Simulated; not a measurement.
# GePdF2: what a guessed cell relaxes into, part 2 of 3

Aim: relax a trial structure of GePdF2 and see where it ends.

DFT PBE, scalar-relativistic, plane waves, PAW. The steps go on from the part before.

## (4) Coarse relaxation

Edit input.yaml of step 3 so:

```diff
@@ -26 +26,6 @@
   spin_polarized: true
+relax:
+  adjacent_minimum: "off"
+  f_tol: 0.04
+  max_steps: 70
+  cell: { stress_tol: 0.4 }
```

Command:

```console
$ dft run input.yaml --threads 1 --pin off --max-ram 2560MiB --backend cpu --events-out ev --progress --plain --runs-dir out
```

The program printed:

```text
Warning: RAYON_NUM_THREADS=1 ignored (pool sized by the plan → 1); use --threads N
Engine: dft, aarch64-unknown-linux-gnu
Pseudopotentials: kind: paw
Pseudopotential: Ge, paw, valence charge 14, recommended cutoff 420 eV (normal), Ge.paw
Pseudopotential: Pd, paw, valence charge 18, recommended cutoff 420 eV (normal), Pd.paw
Pseudopotential: F, paw, valence charge 7, recommended cutoff 420 eV (normal), F.paw
Functional definition: PBE
  parameter kappa = 0.804
  parameter beta = 0.06672455060314922
  exchange = pbe_x(kappa = kappa, mu = beta*pi^2/3)
  correlation = pbe_c(beta = beta)
Crystal: 4 atoms, lattice volume = 97.607 Å³
Basis set: ecut = 420 eV, 1907 PW (Γ), exchange–correlation on 60×60×96 points (8 copies of the dense FFT grid, shifted against one another)
Bands: 29, of which v1, the nominal top of the filled ones, is band 23 counted from 1 (22 counted from 0)
Symmetry: 6 space group operations
Space group: P3m1 (ITA 156), of the structure as read, at distance tolerance 4.6e-5 Å
Magnetic group: BNS 156.49 (UNI 1279), of the structure as read, at distance tolerance 4.6e-5 Å
k-points: 24 of 144 (time reversal used)
Non-local potential: Ge, projectors of the file, l = 0: 2, l = 1: 2, l = 2: 3, l = 3: 1
Non-local potential: Pd, projectors of the file, l = 0: 2, l = 1: 2, l = 2: 2, l = 3: 1
Non-local potential: F, projectors of the file, l = 0: 2, l = 1: 2, l = 2: 1
PAW form: soft (Blöchl's): semilocal exchange-correlation on the pseudo side does not see the compensation charge
PAW one-centre angular grid: Ge, 590 points (default); XC on 64 Gauss nodes
PAW one-centre angular grid: Pd, 590 points (default); XC on 64 Gauss nodes
PAW one-centre angular grid: F, 110 points (default); XC on 64 Gauss nodes
Initial density: superposition of atomic densities (chi_scale 0.1, normalization cell, long waves kept (reshape's long-wave potential 0.26 eV rms))
Starting moments: Σ|m| = 1 μB on 1 of 4 sites
Initial wavefunctions: pseudopotential atomic-orbital guess
Functional: x = pbe(κ = 0.804, μ = 0.2195149727645171), c = pbe(β = 0.06672455060314922)
SCF iter   1: F=—  HF=-12887.071024 eV  |F-HF|=—  |Δ(HF+E_count)|=         —  Δρ=1.09e-1 (↑8.98e-2 ↓1.09e-1)  dr2=3.62e1  dr2_m=6.43e-1  M=0.000 μB ∫|m|=0.096 μB  β_m=0.30  ethr=3.10e-3  ⟨swp⟩=5.4  Hψ=5448  notcnv=0
preconditioner: auto → Resta (q_TF=auto, 2.407 Å⁻¹)  ε∞=5.8  [insulator: Δε(μ)=0.670 eV  Ē_g=9.036 eV  σ=0.100 eV  W_gap=1.00  n_scr=22 (ndim 8)  ℏωp=19.9 eV  f_vac=0.218  D(μ)=0.00/eV (n_scr^D=0)  ε∞_Penn≈5.8]
spin=Collinear: Resta preconditioning applied to the charge; magnetization (m = ρ↑ − ρ↓) channel mixes plain (no charge-response kernel on spin).
SCF iter   2: F=—  HF=-12880.856642 eV  |F-HF|=—  |Δ(HF+E_count)|=    6.21e0  Δρ=3.25e-2 (↑1.51e-2 ↓3.25e-2)  dr2=3.10e0  dr2_m=2.87e-1  M=0.011 μB ∫|m|=0.139 μB  β_m=0.30  ethr=3.10e-3  ⟨swp⟩=3.1  Hψ=3276  notcnv=0  defer=79
SCF iter   3: F=—  HF=-12880.625449 eV  |F-HF|=—  |Δ(HF+E_count)|=   2.31e-1  Δρ=2.06e-2 (↑1.75e-2 ↓2.06e-2)  dr2=1.62e0  dr2_m=2.87e-2  M=0.622 μB ∫|m|=0.702 μB  β_m=1.00  ethr=3.10e-3  ⟨swp⟩=2.1  Hψ=2062  notcnv=0  defer=78
SCF iter   4: F=—  HF=-12880.615991 eV  |F-HF|=—  |Δ(HF+E_count)|=   9.46e-3  Δρ=1.92e-2 (↑9.28e-3 ↓1.92e-2)  dr2=1.17e0  dr2_m=1.22e-1  M=0.125 μB ∫|m|=0.262 μB  β_m=0.30  ethr=3.10e-3  ⟨swp⟩=2.3  Hψ=1852  notcnv=0  defer=52
SCF iter   5: F=—  HF=-12880.652954 eV  |F-HF|=—  |Δ(HF+E_count)|=   3.70e-2  Δρ=3.08e-2 (↑8.87e-3 ↓3.08e-2)  dr2=3.62e0  dr2_m=1.34e-1  M=0.993 μB ∫|m|=1.022 μB  β_m=1.00  ethr=2.55e-3  ⟨swp⟩=2.2  Hψ=1587  notcnv=0  defer=52
SCF iter   6: F=—  HF=-12880.487196 eV  |F-HF|=—  |Δ(HF+E_count)|=   1.66e-1  Δρ=1.18e-2 (↑1.18e-2 ↓1.12e-2)  dr2=1.31e-2  dr2_m=1.13e-1  M=0.496 μB ∫|m|=0.577 μB  β_m=0.30  ethr=2.55e-3  ⟨swp⟩=1.5  Hψ=1801  notcnv=0  defer=46
SCF iter   7: F=—  HF=-12880.524181 eV  |F-HF|=—  |Δ(HF+E_count)|=   3.70e-2  Δρ=1.71e-2 (↑7.71e-3 ↓1.71e-2)  dr2=2.55e-1  dr2_m=1.34e-1  M=0.302 μB ∫|m|=0.431 μB  β_m=0.30  ethr=2.84e-5  ⟨swp⟩=2.0  Hψ=2320  notcnv=0  defer=46
SCF iter   8: F=—  HF=-12880.537173 eV  |F-HF|=—  |Δ(HF+E_count)|=   1.30e-2  Δρ=1.13e-2 (↑5.43e-3 ↓1.13e-2)  dr2=1.15e-1  dr2_m=6.08e-2  M=0.311 μB ∫|m|=0.447 μB  β_m=0.30  ethr=2.84e-5  ⟨swp⟩=2.0  Hψ=1943  notcnv=0  defer=46
SCF iter   9: F=—  HF=-12880.542892 eV  |F-HF|=—  |Δ(HF+E_count)|=   5.72e-3  Δρ=4.31e-3 (↑4.31e-3 ↓1.93e-3)  dr2=1.65e-2  dr2_m=8.25e-3  M=0.416 μB ∫|m|=0.551 μB  β_m=1.00  ethr=2.84e-5  ⟨swp⟩=2.0  Hψ=1615  notcnv=0  defer=46
SCF iter  10: F=—  HF=-12880.549922 eV  |F-HF|=—  |Δ(HF+E_count)|=   7.03e-3  Δρ=3.77e-3 (↑1.56e-3 ↓3.77e-3)  dr2=1.74e-2  dr2_m=5.96e-3  M=0.294 μB ∫|m|=0.473 μB  β_m=0.30  ethr=2.84e-5  ⟨swp⟩=1.0  Hψ=1561  notcnv=0  defer=46
SCF iter  11: F=—  HF=-12880.550260 eV  |F-HF|=—  |Δ(HF+E_count)|=   3.38e-4  Δρ=1.19e-3 (↑1.19e-3 ↓1.16e-3)  dr2=4.28e-5  dr2_m=1.22e-3  M=0.313 μB ∫|m|=0.504 μB  β_m=1.00  ethr=2.84e-5  ⟨swp⟩=1.0  Hψ=1469  notcnv=0  defer=46
SCF iter  12: F=—  HF=-12880.551124 eV  |F-HF|=—  |Δ(HF+E_count)|=   8.64e-4  Δρ=3.97e-4 (↑3.97e-4 ↓3.46e-4)  dr2=1.33e-4  dr2_m=1.12e-4  M=0.283 μB ∫|m|=0.513 μB  β_m=0.30  ethr=9.30e-8  ⟨swp⟩=2.0  Hψ=2541  notcnv=0  defer=46
SCF iter  13: F=—  HF=-12880.551316 eV  |F-HF|=—  |Δ(HF+E_count)|=   1.91e-4  Δρ=5.66e-4 (↑3.68e-4 ↓5.66e-4)  dr2=1.44e-4  dr2_m=1.85e-4  M=0.272 μB ∫|m|=0.508 μB  β_m=0.30  ethr=9.30e-8  ⟨swp⟩=2.2  Hψ=2148  notcnv=0  defer=46
Mixer restart at iter 13: flushing history
spin-set hold released at iteration 13 (site moments contracting): the magnetisation degrees of freedom join the quasi-Newton model from the next iteration; the mixer history was flushed
SCF iter  14: F=—  HF=-12880.551458 eV  |F-HF|=—  |Δ(HF+E_count)|=   1.42e-4  Δρ=3.50e-4 (↑3.50e-4 ↓2.64e-4)  dr2=2.05e-4  dr2_m=6.41e-5  M=0.271 μB ∫|m|=0.517 μB  β_m=0.37  ethr=9.30e-8  ⟨swp⟩=2.0  Hψ=1834  notcnv=0  defer=46
SCF iter  15: F=—  HF=-12880.551596 eV  |F-HF|=—  |Δ(HF+E_count)|=   1.38e-4  Δρ=8.06e-4 (↑2.94e-4 ↓8.06e-4)  dr2=1.16e-3  dr2_m=2.20e-4  M=0.256 μB ∫|m|=0.506 μB  β_m=0.04  ethr=9.30e-8  ⟨swp⟩=2.0  Hψ=2169  notcnv=0  defer=46  recentre
SCF iter  16: F=—  HF=-12880.551514 eV  |F-HF|=—  |Δ(HF+E_count)|=   8.17e-5  Δρ=3.13e-4 (↑3.05e-4 ↓3.13e-4)  dr2=8.84e-6  dr2_m=8.11e-5  M=0.265 μB ∫|m|=0.515 μB  β_m=0.17  ethr=9.30e-8  ⟨swp⟩=2.0  Hψ=1591  notcnv=0  defer=46
SCF iter  17: F=—  HF=-12880.551723 eV  |F-HF|=—  |Δ(HF+E_count)|=   2.09e-4  Δρ=1.74e-4 (↑1.31e-4 ↓1.74e-4)  dr2=6.30e-5  dr2_m=1.59e-5  M=0.248 μB ∫|m|=0.531 μB  β_m=0.50  ethr=1.92e-8  ⟨swp⟩=3.0  Hψ=2570  notcnv=0  defer=46
SCF iter  18: F=—  HF=-12880.551858 eV  |F-HF|=—  |Δ(HF+E_count)|=   1.36e-4  Δρ=2.14e-4 (↑5.91e-5 ↓2.14e-4)  dr2=8.61e-5  dr2_m=1.59e-5  M=0.232 μB ∫|m|=0.543 μB  β_m=0.75  ethr=1.92e-8  ⟨swp⟩=3.0  Hψ=2582  notcnv=0  defer=46
SCF iter  19: F=—  HF=-12880.551892 eV  |F-HF|=—  |Δ(HF+E_count)|=   3.39e-5  Δρ=1.46e-4 (↑5.89e-5 ↓1.46e-4)  dr2=3.94e-5  dr2_m=5.89e-6  M=0.226 μB ∫|m|=0.552 μB  β_m=0.72  ethr=1.92e-8  ⟨swp⟩=2.0  Hψ=2261  notcnv=0  defer=46
SCF iter  20: F=—  HF=-12880.551912 eV  |F-HF|=—  |Δ(HF+E_count)|=   1.96e-5  Δρ=3.67e-5 (↑2.87e-5 ↓3.67e-5)  dr2=5.22e-6  dr2_m=3.58e-7  M=0.218 μB ∫|m|=0.560 μB  β_m=0.75  ethr=1.92e-8  ⟨swp⟩=2.0  Hψ=2277  notcnv=0  defer=46
SCF iter  21: F=—  HF=-12880.551914 eV  |F-HF|=—  |Δ(HF+E_count)|=   1.86e-6  Δρ=1.64e-5 (↑1.09e-5 ↓1.64e-5)  dr2=5.35e-7  dr2_m=6.46e-8  M=0.216 μB ∫|m|=0.565 μB  β_m=0.72  ethr=1.13e-8  ⟨swp⟩=2.0  Hψ=1986  notcnv=0  defer=46
SCF iter  22: F=—  HF=-12880.551914 eV  |F-HF|=—  |Δ(HF+E_count)|=   6.99e-8  Δρ=7.93e-6 (↑6.30e-6 ↓7.93e-6)  dr2=1.15e-7  dr2_m=1.70e-8  M=0.216 μB ∫|m|=0.566 μB  β_m=0.75  ethr=1.16e-9  ⟨swp⟩=2.1  Hψ=2128  notcnv=0  defer=46
SCF iter  23: F=—  HF=-12880.551914 eV  |F-HF|=—  |Δ(HF+E_count)|=   4.68e-8  Δρ=5.71e-6 (↑3.48e-6 ↓5.71e-6)  dr2=1.17e-7  dr2_m=4.73e-9  M=0.216 μB ∫|m|=0.566 μB  β_m=0.64  ethr=2.17e-10  ⟨swp⟩=10.0  Hψ=5584  notcnv=0
SCF iter  24: F=—  HF=-12880.551914 eV  |F-HF|=—  |Δ(HF+E_count)|=   2.77e-9  Δρ=7.67e-6 (↑1.68e-6 ↓7.67e-6)  dr2=1.44e-7  dr2_m=1.31e-8  M=0.216 μB ∫|m|=0.566 μB  β_m=0.62  ethr=2.50e-10  ⟨swp⟩=2.6  Hψ=2217  notcnv=0
iter 25 did not close the SCF: its close was put off for a magnetic moment that had not settled (scf_convergence_deferred on its scf_iter line)
SCF iter  25: F=-12880.551914 eV  HF=-12880.551914 eV  |F-HF|=7.53e-9  |Δ(HF+E_count)|=   9.76e-9  Δρ=2.16e-6 (↑4.88e-7 ↓2.16e-6)  dr2=1.05e-8  dr2_m=1.05e-9  M=0.216 μB ∫|m|=0.566 μB  β_m=0.81  ethr=2.17e-10  ⟨swp⟩=2.5  Hψ=4200  notcnv=0
SCF iter  26: F=-12880.551914 eV  HF=-12880.551914 eV  |F-HF|=6.42e-10  |Δ(HF+E_count)|=   1.33e-9  Δρ=5.72e-7 (↑1.39e-7 ↓5.72e-7)  dr2=8.91e-10  dr2_m=5.58e-11  M=0.216 μB ∫|m|=0.566 μB  ethr=2.28e-11  ⟨swp⟩=1.9  Hψ=3241  notcnv=0
SCF 1 converged in 26 iterations: F = -12880.551914 eV  dr2 = 8.91e-10
relax step   1: F+E_penalty+E_count = -12880.55191366 eV  Δ(F+E_penalty+E_count) = +0.000e0 eV  max|allowed force component| = 1.221e0 eV/Å  Δτ_max = 0.0000 Å  P = -6.574 GPa  Ω = 97.607 Å³  (26 SCF iters, dr2 threshold 1.00e-7 eV, accepted)
[... from here on, the SCF cycles and remarks between the steps are left out ...]
relax step   2: F+E_penalty+E_count = -12881.22505977 eV  Δ(F+E_penalty+E_count) = -6.731e-1 eV  max|allowed force component| = 1.363e0 eV/Å  Δτ_max = 0.1265 Å  P = -3.716 GPa  Ω = 86.386 Å³  energy of the carried Pulay correction = +2.000e-2 eV  (21 SCF iters, dr2 threshold 4.00e-7 eV, accepted)
relax step   3: F+E_penalty+E_count = -12881.47111131 eV  Δ(F+E_penalty+E_count) = -2.461e-1 eV  max|allowed force component| = 2.107e0 eV/Å  Δτ_max = 0.1948 Å  P = +2.163 GPa  Ω = 80.736 Å³  energy of the carried Pulay correction = +3.102e-2 eV  (16 SCF iters, dr2 threshold 4.00e-7 eV, accepted)
relax step   4: F+E_penalty+E_count = -12881.78279689 eV  Δ(F+E_penalty+E_count) = -3.117e-1 eV  max|allowed force component| = 7.029e-1 eV/Å  Δτ_max = 0.1846 Å  P = -0.100 GPa  Ω = 78.900 Å³  energy of the carried Pulay correction = +3.476e-2 eV  (12 SCF iters, dr2 threshold 4.00e-7 eV, accepted)
relax step   5: F+E_penalty+E_count = -12882.23720042 eV  Δ(F+E_penalty+E_count) = -4.544e-1 eV  max|allowed force component| = 9.011e-1 eV/Å  Δτ_max = 0.1947 Å  P = -0.868 GPa  Ω = 76.581 Å³  energy of the carried Pulay correction = +3.959e-2 eV  (12 SCF iters, dr2 threshold 4.00e-7 eV, accepted)
relax step   6: F+E_penalty+E_count = -12882.61669122 eV  Δ(F+E_penalty+E_count) = -3.795e-1 eV  max|allowed force component| = 6.912e-1 eV/Å  Δτ_max = 0.1939 Å  P = -2.389 GPa  Ω = 73.907 Å³  energy of the carried Pulay correction = +4.532e-2 eV  (11 SCF iters, dr2 threshold 4.00e-7 eV, accepted)
relax step   7: F+E_penalty+E_count = -12882.92447106 eV  Δ(F+E_penalty+E_count) = -3.078e-1 eV  max|allowed force component| = 4.103e-1 eV/Å  Δτ_max = 0.1950 Å  P = -2.457 GPa  Ω = 69.360 Å³  energy of the carried Pulay correction = +5.550e-2 eV  (11 SCF iters, dr2 threshold 4.00e-7 eV, accepted)
relax step   8: F+E_penalty+E_count = -12883.07037346 eV  Δ(F+E_penalty+E_count) = -1.459e-1 eV  max|allowed force component| = 4.180e-1 eV/Å  Δτ_max = 0.1732 Å  P = +0.848 GPa  Ω = 63.532 Å³  energy of the carried Pulay correction = +6.937e-2 eV  (12 SCF iters, dr2 threshold 4.00e-7 eV, accepted)
relax step   9: F+E_penalty+E_count = -12883.11683618 eV  Δ(F+E_penalty+E_count) = -4.646e-2 eV  max|allowed force component| = 2.914e-1 eV/Å  Δτ_max = 0.0807 Å  P = +0.242 GPa  Ω = 62.558 Å³  energy of the carried Pulay correction = +7.179e-2 eV  (9 SCF iters, dr2 threshold 4.00e-7 eV, accepted)
relax step  10: F+E_penalty+E_count = -12883.15661201 eV  Δ(F+E_penalty+E_count) = -3.978e-2 eV  max|allowed force component| = 4.087e-1 eV/Å  Δτ_max = 0.1279 Å  P = +3.204 GPa  Ω = 59.997 Å³  energy of the carried Pulay correction = +7.828e-2 eV  (10 SCF iters, dr2 threshold 4.00e-7 eV, accepted)
relax step  11: F+E_penalty+E_count = -12883.17734337 eV  Δ(F+E_penalty+E_count) = -2.073e-2 eV  max|allowed force component| = 1.405e-1 eV/Å  Δτ_max = 0.0471 Å  P = +0.085 GPa  Ω = 62.284 Å³  energy of the carried Pulay correction = +7.247e-2 eV  (10 SCF iters, dr2 threshold 4.00e-7 eV, accepted)
relax step  12: F+E_penalty+E_count = -12883.20366891 eV  Δ(F+E_penalty+E_count) = -2.633e-2 eV  max|allowed force component| = 2.051e-1 eV/Å  Δτ_max = 0.0592 Å  P = +0.218 GPa  Ω = 62.979 Å³  energy of the carried Pulay correction = +7.074e-2 eV  (10 SCF iters, dr2 threshold 4.00e-7 eV, accepted)
relax step  13: F+E_penalty+E_count = -12883.25741402 eV  Δ(F+E_penalty+E_count) = -5.375e-2 eV  max|allowed force component| = 4.847e-1 eV/Å  Δτ_max = 0.1436 Å  P = +2.271 GPa  Ω = 65.146 Å³  energy of the carried Pulay correction = +6.543e-2 eV  (11 SCF iters, dr2 threshold 4.00e-7 eV, accepted)
relax step  14: F+E_penalty+E_count = -12883.29047024 eV  Δ(F+E_penalty+E_count) = -3.306e-2 eV  max|allowed force component| = 7.010e-1 eV/Å  Δτ_max = 0.1097 Å  P = +1.561 GPa  Ω = 67.994 Å³  energy of the carried Pulay correction = +5.866e-2 eV  (12 SCF iters, dr2 threshold 4.00e-7 eV, accepted)
relax step  15: F+E_penalty+E_count = -12883.36607090 eV  Δ(F+E_penalty+E_count) = -7.560e-2 eV  max|allowed force component| = 3.400e-1 eV/Å  Δτ_max = 0.1941 Å  P = -1.614 GPa  Ω = 71.868 Å³  energy of the carried Pulay correction = +4.982e-2 eV  (12 SCF iters, dr2 threshold 4.00e-7 eV, accepted)
relax step  16: F+E_penalty+E_count = -12883.41307128 eV  Δ(F+E_penalty+E_count) = -4.700e-2 eV  max|allowed force component| = 5.070e-1 eV/Å  Δτ_max = 0.1945 Å  P = +0.325 GPa  Ω = 70.881 Å³  energy of the carried Pulay correction = +5.203e-2 eV  (10 SCF iters, dr2 threshold 4.00e-7 eV, accepted)
relax step  17: F+E_penalty+E_count = -12883.26359098 eV  Δ(F+E_penalty+E_count) = +1.495e-1 eV  max|allowed force component| = 5.798e-1 eV/Å  Δτ_max = 0.1948 Å  P = +2.472 GPa  Ω = 67.596 Å³  energy of the carried Pulay correction = +5.959e-2 eV  (12 SCF iters, dr2 threshold 4.00e-7 eV, rejected (line search))
relax step  18: F+E_penalty+E_count = -12883.43388534 eV  Δ(F+E_penalty+E_count) = -2.081e-2 eV  max|allowed force component| = 5.675e-2 eV/Å  Δτ_max = 0.0974 Å  P = -0.003 GPa  Ω = 70.686 Å³  energy of the carried Pulay correction = +5.247e-2 eV  (13 SCF iters, accepted)
relax step  19: F+E_penalty+E_count = -12883.43533565 eV  Δ(F+E_penalty+E_count) = -1.450e-3 eV  max|allowed force component| = 1.624e-2 eV/Å  Δτ_max = 0.0301 Å  P = +0.024 GPa  Ω = 70.664 Å³  energy of the carried Pulay correction = +5.252e-2 eV  (9 SCF iters, dr2 threshold 4.00e-7 eV, accepted)
relax step  20: F+E_penalty+E_count = -12883.47643556 eV  Δ(F+E_penalty+E_count) = -4.110e-2 eV  max|allowed force component| = 1.666e-2 eV/Å  Δτ_max = 0.0000 Å  P = +0.905 GPa  Ω = 70.664 Å³  stress off target by 1.44e0 GPa  SCF on the basis re-selected at this cell (its energy is not comparable with the rows above)  (8 SCF iters)
relax step  21: F+E_penalty+E_count = -12883.48245298 eV  Δ(F+E_penalty+E_count) = -6.017e-3 eV  max|allowed force component| = 2.449e-2 eV/Å  Δτ_max = 0.0479 Å  P = +0.241 GPa  Ω = 71.832 Å³  energy of the carried Pulay correction = -3.134e-3 eV  (9 SCF iters, dr2 threshold 4.00e-7 eV, accepted)
relax step  22: F+E_penalty+E_count = -12883.48218108 eV  Δ(F+E_penalty+E_count) = +2.719e-4 eV  max|allowed force component| = 4.890e-3 eV/Å  Δτ_max = 0.0310 Å  P = +0.010 GPa  Ω = 72.426 Å³  energy of the carried Pulay correction = -4.737e-3 eV  (7 SCF iters, dr2 threshold 4.00e-7 eV, accepted)
relax step  23: F+E_penalty+E_count = -12883.48808170 eV  Δ(F+E_penalty+E_count) = -5.901e-3 eV  max|allowed force component| = 4.693e-3 eV/Å  Δτ_max = 0.0000 Å  P = +0.155 GPa  Ω = 72.426 Å³  stress off target by 1.76e-1 GPa  SCF on the basis re-selected at this cell (its energy is not comparable with the rows above)  (7 SCF iters)
basis re-selected at this cell: Δ(F+E_penalty+E_count) = -5.901e-3 eV, ΔP = +0.145 GPa vs the last step (what re-selecting the basis moved, of the pressure what is left beyond the Pulay correction that the steps carried, after the strain that the cell walked since its last selection, with what the two solves' SCF thresholds leave and, on support functions, any second-order correction that the steps lacked; it is no measure of the basis error at this ecutwfc). This SCF's stress stands 1.76e-1 GPa from its target on what of the cell is left free (relax.cell.stress_tol is 4.00e-1 GPa) and its largest allowed force component is 4.69e-3 eV/Å (relax.f_tol is 4.00e-2 eV/Å): within both
SCF converged after 7 iterations
Magnetization: 0.0000 μB (23.0000 up, 23.0000 down)
Absolute magnetization: 0.0000 μB (∫|ρ↑−ρ↓|, with the PAW one-centre terms)
Spin contamination: 0.0000 ħ² per cell (⟨S²⟩ above its minimum at these occupations)
Per-site moments (μB) at R_I (Å): [(7.201457351987623e-9, 0.7512210471196561), (-1.0865317085699275e-7, 0.8615779106857149), (-5.708267687398651e-9, 0.8615779106857149), (8.910108210615483e-9, 0.7512210471196561)]
Free energy (F): -12883.488082 eV
Harris-Foulkes:  -12883.488082 eV  (|F-HF|=5.30e-9)
Internal energy: -12883.486223 eV  (E = F + TS)
E sigma→0 (E₀):  -12883.487152 eV
Entropy (-TS):   -0.001859 eV (-0.465 meV/atom)
Fermi energy:    6.481927 eV
--- Per-component energies (eV) ---
  E_band       = -611.139413
  E_kinetic    = 1033.531476
  E_local      = -6911.780596  (includes V_loc(G=0)·N_el)
  E_nonlocal   = 781.518679
  E_hartree    = 2865.223934
  E_xc         = -400.532537
  E_vxc        = -476.082204  (∫ρ·V_xc dr)
  E_paw        = -6168.346855  (= ΣΔE_a)
  E_vpaw       = -768.778285  (= ΣTr[D̂ρ^β])
  E_aug_tail   = 0.004410  (compensation charges beyond the density's cutoff)
  E_ewald      = -4083.104734
  E_smearing   = -0.001859  (= −TS)
  E_closure    = -0.000000  (closes the sum)
  Σ components = -12883.488082   (vs F -12883.488082, Δ=0.00e0)
--- Forces (eV/Å), atoms counted from 1 ---
  atom   1  Ge     0.00000000    -0.00000000     0.00468384
  atom   2  Pd     0.00000000    -0.00000000     0.00233847
  atom   3  F      0.00000000     0.00000000    -0.00263742
  atom   4  F      0.00000000    -0.00000000    -0.00442169
  max |Σ_I F_I| component: 3.68e-5 eV/Å
--- Stress (GPa, compression-positive) ---
        0.176299      -0.000000       0.000000
       -0.000000       0.176299      -0.000000
        0.000000      -0.000000       0.111358
  P = ⅓ Tr σ = 0.1547 GPa (1.547 kbar)
--- Band table (eV; the first three rows and the last of 48) ---
  k-point 0 ↑: bands = ["-77.9407", "-43.7009", "-43.6842", "-43.6842", "-18.9276", "-18.4199", "-18.4199", "-18.4115", "-18.4115", "-16.8712", "-16.1582", "-1.7345", "-0.2595", "1.1787", "1.1787", "1.5145", "2.9253", "2.9253", "3.4690", "3.4690", "4.1015", "4.1015", "5.1620", "9.9662", "9.9662", "10.5632", "12.6912", "14.0002", "14.0002"]
[... 3 lines left out ...]
--- Relaxed structure (21 steps of the walk, 20 accepted, 2 SCFs on fresh bases) ---
  F+E_penalty+E_count = -12883.48808170 eV   max|allowed force component| = 4.693e-3 eV/Å   (the final SCF, on the basis selected at the relaxed cell)
  cell:  # Å, volume = 72.4264 Å³
    - [4.471168759168403, 3.1813506904706256e-9, -7.463284318350934e-17]
    - [-2.2355843823393324, 3.872145728456509, 3.731642159175465e-17]
    - [-1.259568006685272e-16, -8.962148159624122e-26, 4.183350175072982]
  atoms:
    - { symbol: Ge, position: [0.3333333333333334, 0.6666666666666666, 1.150097697422907] }
    - { symbol: Pd, position: [-3.535457440228543e-17, 1.8503717008154225e-17, 0.22285154509810132] }
    - { symbol: F, position: [-4.856285379172095e-17, 1.8503717008154225e-17, -0.27786590970162234] }
    - { symbol: F, position: [0.33333333333333337, 0.6666666666666666, 0.7147667171806144] }
--- Löwdin populations: 4 sites ---
  site symbol       q [e]    m [muB]
     0     Ge     13.6894     0.0000
     1     Pd     17.0232    -0.0000
     2      F      7.6058    -0.0000
     3      F      7.4354     0.0000
  spilling = 0.005353 (of n_electrons = 46.000000)
```

Wall time 13 min (1 thread of Arm Neoverse N1, shared host); peak memory 0.51 GiB.

The steps of the relaxation:

```csv
step,energy from step 1 (eV/cell),largest force component (eV/Å),pressure (GPa),volume (Å³)
1,0.0000,1.2208,-6.57,97.61
2,-0.6731,1.3629,-3.72,86.39
3,-0.9192,2.1066,2.16,80.74
4,-1.2309,0.7029,-0.10,78.90
5,-1.6853,0.9011,-0.87,76.58
6,-2.0648,0.6912,-2.39,73.91
7,-2.3726,0.4103,-2.46,69.36
8,-2.5185,0.4180,0.85,63.53
9,-2.5649,0.2914,0.24,62.56
10,-2.6047,0.4087,3.20,60.00
11,-2.6254,0.1405,0.09,62.28
12,-2.6518,0.2051,0.22,62.98
13,-2.7055,0.4847,2.27,65.15
14,-2.7386,0.7010,1.56,67.99
15,-2.8142,0.3400,-1.61,71.87
16,-2.8612,0.5070,0.32,70.88
17,-2.7117,0.5798,2.47,67.60
18,-2.8820,0.0568,0.00,70.69
19,-2.8834,0.0162,0.02,70.66
20,-2.9245,0.0167,0.90,70.66
21,-2.9305,0.0245,0.24,71.83
22,-2.9303,0.0049,0.01,72.43
23,-2.9362,0.0047,0.15,72.43
```

Step 1 is the start. Steps 20, 23 each repeat the geometry before them on a plane-wave basis chosen anew, so the energy can jump there without any move. Step 17 was tried and not accepted.

|  | before | after | change |
| --- | --- | --- | --- |
| a (Å) | 4.057 | 4.471 | +10.2 % |
| b (Å) | 4.057 | 4.471 | +10.2 % |
| c (Å) | 6.847 | 4.183 | -38.9 % |
| volume (Å³/atom) | 24.40 | 18.11 | -25.8 % |
| shortest distance (Å) | 2.393 | 1.821 | -23.9 % |
| space group (0.01 Å) | P3m1 | P3m1 | same |

Forces and stress were held to the start's 6 operations: a distortion of lower symmetry was not tested.

Per atom:

| atom | Löwdin electrons |
| --- | --- |
| Ge1 | 13.69 |
| Pd2 | 17.02 |
| F3 | 7.61 |
| F4 | 7.44 |

The Löwdin counts miss 0.25 of the 46 electrons, which the atomic orbitals do not span, so they are no charges.

(Continued in part 3 of 3.)
